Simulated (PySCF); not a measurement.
**C₆H₁₁FS: a tour of settings**

Which settings matter for C₆H₁₁FS (`CC[C@](C)(F)C(C)=S`), and how do bad ones show?

Computed with PySCF 2.14.0, with density-fitted response routines of our own, on a single molecule, in the gas phase or a continuum. Atoms count from 0, in the outputs and in this text.

## 1. Starting geometry

19 atoms, charge 0, multiplicity 1; geometry from: GFN2-xTB.

Bonds of the start (Å): C0–C1 1.52, C1–C2 1.54, C2–C3 1.53, C2–F4 1.39, C2–C5 1.51, C5–C6 1.48, C5–S7 1.62, C0–H8 1.09, C0–H9 1.09, C0–H10 1.09, C1–H11 1.09, C1–H12 1.09, C3–H13 1.09, C3–H14 1.09, C3–H15 1.09, C6–H16 1.09, C6–H17 1.09, C6–H18 1.09.

## 2. Shielding tensors: PBE0/pcSseg-1

The job: settings as JSON, then the geometry in Å.

```
{"job": {"kind": "nmr", "xc": "PBE0", "basis": "pcSseg-1"}, "charge": 0, "multiplicity": 1}
C      1.580060    -0.789107    -1.210201
C      1.239691     0.522494    -0.512612
C      0.072896     0.375676     0.476255
C     -0.223105     1.696358     1.188876
F      0.458436    -0.541392     1.453975
C     -1.169234    -0.140082    -0.208251
C     -1.733257    -1.425013     0.269509
S     -1.846465     0.712227    -1.413160
H      1.801170    -1.561537    -0.476986
H      2.452858    -0.656436    -1.844247
H      0.751366    -1.121595    -1.832136
H      0.963420     1.278389    -1.247990
H      2.108031     0.876518     0.045902
H      0.676535     2.054338     1.683027
H     -0.998264     1.546613     1.937694
H     -0.561724     2.433596     0.467513
H     -0.984302    -2.212934     0.179018
H     -2.622687    -1.691604    -0.294319
H     -1.975230    -1.347260     1.330673
```

Method: GIAO PBE0/pcSseg-1 NMR shielding, non-relativistic, gas phase.

Command:

```console
> OMP_NUM_THREADS=1 python probes_run.py task.json out
```

This one command runs all jobs of the session in turn.

Log:

```text
coarse grid: 16048 points
cycle   1  E = -732.5688767991  dE =  8.182e-01  |g| = 6.242e-01  |ddm| = 3.832e+00
cycle   2  E = -732.4784004008  dE =  9.048e-02  |g| = 9.365e-01  |ddm| = 1.261e+00
cycle   3  E = -732.6444416730  dE = -1.660e-01  |g| = 1.848e-01  |ddm| = 9.160e-01
cycle   4  E = -732.6528719079  dE = -8.430e-03  |g| = 5.621e-02  |ddm| = 2.619e-01
cycle   5  E = -732.6536497414  dE = -7.778e-04  |g| = 2.056e-02  |ddm| = 8.582e-02
cycle   6  E = -732.6537355440  dE = -8.580e-05  |g| = 2.934e-03  |ddm| = 2.135e-02
cycle   7  E = -732.6537371074  dE = -1.563e-06  |g| = 9.857e-04  |ddm| = 3.346e-03
final grid: 149696 points
cycle   8  E = -732.7116613508  dE = -5.120e-05  |g| = 1.149e-02  |ddm| = 4.055e-02
cycle   9  E = -732.7115915494  dE =  6.980e-05  |g| = 1.991e-02  |ddm| = 3.069e-02
cycle  10  E = -732.7116917609  dE = -1.002e-04  |g| = 3.319e-03  |ddm| = 2.373e-02
cycle  11  E = -732.7116946356  dE = -2.875e-06  |g| = 3.529e-04  |ddm| = 3.648e-03
cycle  12  E = -732.7116946534  dE = -1.783e-08  |g| = 1.769e-04  |ddm| = 4.272e-04
cycle  13  E = -732.7116946581  dE = -4.657e-09  |g| = 4.081e-05  |ddm| = 1.536e-04
cycle  14  E = -732.7116946585  dE = -4.452e-10  |g| = 8.534e-06  |ddm| = 7.492e-05
converged SCF energy = -732.7116946585

GIAO shielding tensors (ppm)
atom      isotropic    diamagn.    paramagn.     s11        s22        s33       span
  0 C      177.571     247.720     -70.149    167.449    176.963    188.299     20.850
  1 C      143.583     249.485    -105.902    126.226    136.106    168.418     42.192
  2 C       74.265     244.259    -169.994     54.633     63.314    104.849     50.217
  3 C      151.991     247.552     -95.561    124.565    148.459    182.949     58.383
  4 F      354.282     478.643    -124.361    330.285    345.000    387.561     57.276
  5 C      -99.978     263.697    -363.675   -261.290   -170.447    131.803    393.093
  6 C      142.155     247.089    -104.935    114.849    135.947    175.668     60.819
  7 S     -420.682    1058.625   -1479.307  -1579.291   -323.551    640.795   2220.087
  8 H       30.405      30.699      -0.293     25.709     29.773     35.734     10.025
  9 H       30.834      28.343       2.491     25.853     27.730     38.919     13.066
 10 H       30.867      30.947      -0.079     26.007     31.165     35.430      9.423
 11 H       29.377      32.070      -2.692     25.921     28.423     33.788      7.867
 12 H       29.840      31.910      -2.071     25.617     29.756     34.147      8.530
 13 H       30.161      30.186      -0.025     26.869     27.914     35.700      8.831
 14 H       30.025      30.166      -0.141     26.173     28.374     35.529      9.357
 15 H       29.789      30.519      -0.730     25.311     29.383     34.674      9.363
 16 H       28.514      30.081      -1.567     25.064     29.018     31.461      6.397
 17 H       28.457      29.598      -1.141     24.649     28.232     32.488      7.839
 18 H       28.316      29.401      -1.085     24.432     28.086     32.429      7.997
```

Run time: 46 s. Hardware: 1 thread of Arm Neoverse V1, shared host; peak memory 0.88 GiB.

Shifts follow as δ = σ(reference) − σ, with reference shieldings (ppm) from runs at the same level and on the same kind of geometry: 1H TMS 31.72, 13C TMS 186.9, 19F CFCl3 170.9, 33S CS2 504. The references are single molecules in the gas phase, so shifts against H2O, NH3, PH3, H3PO4 or CFCl3 are not on the usual liquid scales and can be off by tens of ppm. Atoms listed in one row are averaged.

```
        atoms                               environment  σ (ppm)  δ (ppm)  δ scaled to CDCl3
           C5                       thiocarbonyl carbon   -100.0    286.9              273.7
           C2  fully substituted sp3 carbon bonded to F     74.3    112.7              108.0
           C6                             methyl carbon    142.2     44.8               41.8
           C1                                   sp3 CH2    143.6     43.3               40.4
           C3                             methyl carbon    152.0     34.9               32.2
           C0                             methyl carbon    177.6      9.4                7.2
H16, H17, H18               hydrogen on a methyl carbon    28.43     3.29               3.21
          H11                    hydrogen on an sp3 CH2    29.38     2.34               2.31
          H12                    hydrogen on an sp3 CH2    29.84     1.88               1.88
H13, H14, H15               hydrogen on a methyl carbon    29.99     1.73               1.73
  H8, H9, H10               hydrogen on a methyl carbon    30.70     1.01               1.06
           F4                 fluorine on an sp3 carbon    354.3   -183.3                  –
           S7                             thione sulfur     -421      924                  –
```

The scaled column applies a straight-line fit of computed shieldings to shifts measured in CDCl3, with any fitted terms for Cl, Br or S neighbours; 19F shifts take a fit of their own (root-mean-square error 0.16 ppm for H, 1.9 ppm for C).

The run also stored atomic charges by several schemes (e):

```
atoms  Mulliken    IAO  Hirshfeld  ESP fit
   C0     -0.26  -0.42      -0.12    -0.35
   C1     -0.20  -0.26      -0.08     0.21
   C2      0.03   0.30       0.10     0.37
   C3     -0.15  -0.42      -0.13    -0.51
   F4     -0.33  -0.34      -0.09    -0.29
   C5     -0.36  -0.03       0.06     0.10
   C6     -0.12  -0.43      -0.12    -0.40
   S7     -0.04  -0.10      -0.09    -0.21
```

Mayer bond orders: C0–C1 1.06, C1–C2 0.99, C2–C3 1.03, C2–F4 0.86, C2–C5 0.88, C5–C6 1.03, C5–S7 1.92.

Orbitals, density, ELF and potential are computed afterwards from the orbital file.

Frontier orbitals at PBE0/pcSseg-1, with the share of their density that lies nearest to each atom:

```
orbital  energy (eV)           lies on
   HOMO        -6.51           S7 79 %
   LUMO        -2.13  C5 43 %; S7 37 %
```

ELF in a plane through or near 7 of the atoms.

Ten even steps from '0' (0.00) to '9' (1.00):
```
0000000000000000000000000000
0000000000000000000000000000
0000000000000000000000000000
0000000000000134200000000000
0000000058733688810000000000
0000000399984488600000000000
0000000289971253003541000000
0000000002358972159996000000
0000000000046347679996000000
0000001001378239625630000000
0000026755667644588411100000
0000025752763101452599970000
0000015626552002534699991000
0000037777885004665589970000
0000025534785002331123300000
0000000000220000000000000000
0000000000000000000000000000
0000000000000000000000000000
0000000000000000000000000000
0000000000000000000000000000
```
The map spans 10.9 Å across and 10.5 Å up, centred on the molecule. Atoms in the plane (x, y in Å): C0 (1.8, -1.2), C1 (1.4, 0.3), C2 (-0.1, 0.6), C3 (-0.4, 2.0), C6 (-1.9, -1.2), H9 (2.8, -1.3), H14 (-1.4, 2.2).

log10 of the density (e/Å³) in the same plane.

Ten even steps from '0' (-4.0) to '9' (1.9):
```
0000000000000000000000000000
0000000000011110000000000000
0000000011222222210000000000
0000000123333443321000000000
0000001234555555432100000000
0000002345667765533221000000
0000012345677865444433200000
0000012234566765556544210000
0000012334566776667654310000
0000233445567777787654320000
0001245566666666676654431000
0012345677765545677666532100
0012345679765445679776542100
0011345666655445566665432100
0001234455544334454444321000
0000122333333222333322110000
0000001112211101111110000000
0000000000000000000000000000
0000000000000000000000000000
0000000000000000000000000000
```
The map spans 10.9 Å across and 10.5 Å up, centred on the molecule. Atoms in the plane (x, y in Å): C0 (1.8, -1.2), C1 (1.4, 0.3), C2 (-0.1, 0.6), C3 (-0.4, 2.0), C6 (-1.9, -1.2), H9 (2.8, -1.3), H14 (-1.4, 2.2).

On the surface of density 0.002 e/bohr³ the electrostatic potential runs from -0.96 V near S7 to 0.84 V near H18.

## 3. Ultraviolet spectrum: PBE0/def2-SVPD

The job, as its differences from that of step 2:

```diff
@@ -1,2 +1,2 @@
-{"job": {"kind": "nmr", "xc": "PBE0", "basis": "pcSseg-1"}, "charge": 0, "multiplicity": 1}
+{"job": {"kind": "uv", "xc": "PBE0", "basis": "def2-SVPD", "nstates": 6, "ntriplets": 2}, "charge": 0, "multiplicity": 1}
 C      1.580060    -0.789107    -1.210201
```

With the program's defaults for keys left out, this is: TDDFT PBE0/def2-SVPD, vertical, gas phase, core orbitals frozen in the response.

Log:

```text
coarse grid: 16048 points
cycle   1  E = -732.2580730118  dE =  7.463e-01  |g| = 5.907e-01  |ddm| = 7.176e+00
cycle   2  E = -732.1719384396  dE =  8.613e-02  |g| = 8.856e-01  |ddm| = 2.269e+00
cycle   3  E = -732.3289759437  dE = -1.570e-01  |g| = 1.790e-01  |ddm| = 1.472e+00
cycle   4  E = -732.3372595577  dE = -8.284e-03  |g| = 5.050e-02  |ddm| = 4.222e-01
cycle   5  E = -732.3378717157  dE = -6.122e-04  |g| = 2.040e-02  |ddm| = 1.185e-01
cycle   6  E = -732.3379613729  dE = -8.966e-05  |g| = 2.978e-03  |ddm| = 3.816e-02
cycle   7  E = -732.3379631711  dE = -1.798e-06  |g| = 7.878e-04  |ddm| = 7.558e-03
final grid: 149696 points
cycle   8  E = -732.4225829730  dE = -5.985e-05  |g| = 1.134e-02  |ddm| = 2.567e-01
cycle   9  E = -732.4225084841  dE =  7.449e-05  |g| = 2.001e-02  |ddm| = 5.565e-02
cycle  10  E = -732.4226139019  dE = -1.054e-04  |g| = 3.201e-03  |ddm| = 3.771e-02
cycle  11  E = -732.4226166266  dE = -2.725e-06  |g| = 3.549e-04  |ddm| = 6.549e-03
cycle  12  E = -732.4226166461  dE = -1.950e-08  |g| = 1.842e-04  |ddm| = 1.194e-03
cycle  13  E = -732.4226166518  dE = -5.755e-09  |g| = 4.214e-05  |ddm| = 3.451e-04
cycle  14  E = -732.4226166523  dE = -4.804e-10  |g| = 8.397e-06  |ddm| = 1.311e-04
converged SCF energy = -732.4226166523

Static polarisability (au): isotropic 93.215, principal 85.987 92.121 101.538

Singlet excitations
state   eV       nm        f      main configurations
  1   2.5712    482.2   0.00002   H->L 1.00
  2   5.4838    226.1   0.16937   H-1->L 0.89
  3   5.9544    208.2   0.00289   H-2->L 0.51, H-3->L 0.42
  4   6.0588    204.6   0.04093   H->L+1 0.93
  5   6.3761    194.5   0.04840   H-3->L 0.48, H-2->L 0.42
  6   6.6514    186.4   0.00735   H->L+4 0.58, H->L+2 0.26, H-4->L 0.08

Triplet excitations (Tamm-Dancoff, eV): 2.1039 3.1749
```

It took 62 s on 1 thread of Arm Neoverse V1, shared host; peak memory 1 GiB.

The orbitals next to the gap, with their largest atomic shares:

```
orbital     eV                      atoms
 HOMO−3  -9.73  C1 15 %, F4 12 %, C2 12 %
 HOMO−2  -9.56  C2 16 %, C1 16 %, F4 15 %
 HOMO−1  -8.22   S7 48 %, C5 24 %, C6 6 %
   HOMO  -6.54   S7 72 %, C5 11 %, C6 5 %
   LUMO  -2.20   C5 39 %, S7 39 %, C6 6 %
 LUMO+1   0.55   S7 15 %, C6 13 %, C0 9 %
 LUMO+2   1.18  S7 28 %, C3 10 %, H13 8 %
```

With each of the 6 states as a Gaussian band of 0.4 eV half-width at 1/e, the curve within the window shown has maxima at 225 nm (ε 7,100) L/(mol cm). Beyond the last state computed it falls off for lack of states. The curve at chosen wavelengths:

(nm, ε (L/mol/cm)): (178, 429), (196, 3306), (214, 5258), (232, 6058), (250, 1174), (268, 65), (286, 2), (304, 0), (322, 0), (340, 0), (358, 0), (376, 0), (394, 0), (412, 0), (430, 0), (448, 1), (466, 1), (484, 1), (502, 1), (520, 1), (538, 1), (556, 0), (574, 0), (592, 0), (610, 0), (628, 0)

Leading natural transition orbitals of singlet state 2: the hole lies on S7 40 %; C5 12 %; C2 9 %; the particle on C5 41 %; S7 37 %.

Leading natural transition orbitals of singlet state 1: the hole lies on S7 79 %; the particle on C5 43 %; S7 38 %.

Ground-state properties from the same run:

```
           property  computed
  dipole moment (D)      1.14
polarisability (Å³)     13.81
 HOMO–LUMO gap (eV)      4.34
      −ε(HOMO) (eV)      6.54
```

## 4. TDDFT and polarisability: SCAN/pcseg-1

The job, as its differences from that of step 3:

```diff
@@ -1,2 +1,2 @@
-{"job": {"kind": "uv", "xc": "PBE0", "basis": "def2-SVPD", "nstates": 6, "ntriplets": 2}, "charge": 0, "multiplicity": 1}
+{"job": {"kind": "uv", "xc": "SCAN", "basis": "pcseg-1", "nstates": 25, "ntriplets": 5, "tda": false, "scf": {"aux": "cc-pvdz-ri", "max_cycle": 66}, "max_iter": 3}, "charge": 0, "multiplicity": 1}
 C      1.580060    -0.789107    -1.210201
```

Level: SCAN/pcseg-1.

Log:

```text
NotImplementedError: meta-GGA kernel
```

Wall time 28 s (1 thread of Arm Neoverse V1, shared host).

**What went wrong.** This response code has no terms for the kinetic-energy density, so it refuses meta-GGA functionals here. Cure: take a GGA or a hybrid, or another code.

## 5. Shielding tensors: PBE0/6-31G

The job, as its differences from that of step 4:

```diff
@@ -1,2 +1,2 @@
-{"job": {"kind": "uv", "xc": "SCAN", "basis": "pcseg-1", "nstates": 25, "ntriplets": 5, "tda": false, "scf": {"aux": "cc-pvdz-ri", "max_cycle": 66}, "max_iter": 3}, "charge": 0, "multiplicity": 1}
+{"job": {"kind": "nmr", "xc": "PBE0", "basis": "6-31G", "pop": false, "scf": {"diis": false, "max_cycle": 56}}, "charge": 0, "multiplicity": 1}
 C      1.580060    -0.789107    -1.210201
```

Method: GIAO PBE0/6-31G NMR shielding, non-relativistic, gas phase.

Log:

```text
final grid: 149696 points
cycle   1  E = -732.5430375417  dE =  9.366e-01  |g| = 6.514e-01  |ddm| = 3.994e+00
cycle   2  E = -732.3886490566  dE =  1.544e-01  |g| = 1.061e+00  |ddm| = 1.969e+00
cycle   3  E = -732.0472491574  dE =  3.414e-01  |g| = 1.500e+00  |ddm| = 3.081e+00
cycle   4  E = -730.2198100345  dE =  1.827e+00  |g| = 3.128e+00  |ddm| = 7.272e+00
cycle   5  E = -725.2489432170  dE =  4.971e+00  |g| = 3.855e+00  |ddm| = 1.338e+01
cycle   6  E = -708.7410553247  dE =  1.651e+01  |g| = 7.778e+00  |ddm| = 1.585e+01
cycle   7  E = -690.1107357795  dE =  1.863e+01  |g| = 6.365e+00  |ddm| = 6.511e+01
cycle   8  E = -663.5336401372  dE =  2.658e+01  |g| = 9.832e+00  |ddm| = 7.066e+01
cycle   9  E = -636.2364061895  dE =  2.730e+01  |g| = 7.522e+00  |ddm| = 8.862e+01
cycle  10  E = -627.7515275058  dE =  8.485e+00  |g| = 9.047e+00  |ddm| = 9.641e+01
[... 36 cycles left out ...]
cycle  47  E = -430.0231976804  dE =  9.627e+01  |g| = 9.179e+00  |ddm| = 1.819e+02
cycle  48  E = -525.9948847747  dE = -9.597e+01  |g| = 5.992e+00  |ddm| = 1.778e+02
cycle  49  E = -430.0799515850  dE =  9.591e+01  |g| = 9.190e+00  |ddm| = 1.764e+02
cycle  50  E = -525.9846857467  dE = -9.590e+01  |g| = 5.982e+00  |ddm| = 1.762e+02
cycle  51  E = -430.0824542216  dE =  9.590e+01  |g| = 9.190e+00  |ddm| = 1.761e+02
cycle  52  E = -525.9840107193  dE = -9.590e+01  |g| = 5.981e+00  |ddm| = 1.761e+02
cycle  53  E = -430.0825844919  dE =  9.590e+01  |g| = 9.190e+00  |ddm| = 1.761e+02
cycle  54  E = -525.9839640564  dE = -9.590e+01  |g| = 5.981e+00  |ddm| = 1.761e+02
cycle  55  E = -430.0825930273  dE =  9.590e+01  |g| = 9.190e+00  |ddm| = 1.761e+02
cycle  56  E = -525.9839608443  dE = -9.590e+01  |g| = 5.981e+00  |ddm| = 1.761e+02
SCF not converged, last energy = -525.9839608443
```

Wall time 30 s (1 thread of Arm Neoverse V1, shared host).

**What went wrong.** The SCF swings between two densities 95.90 Eh apart: plain iteration without DIIS overshoots. The remedy is to turn DIIS on. Numbers printed on the way are no properties of the molecule.

[end of part 1 of 2]
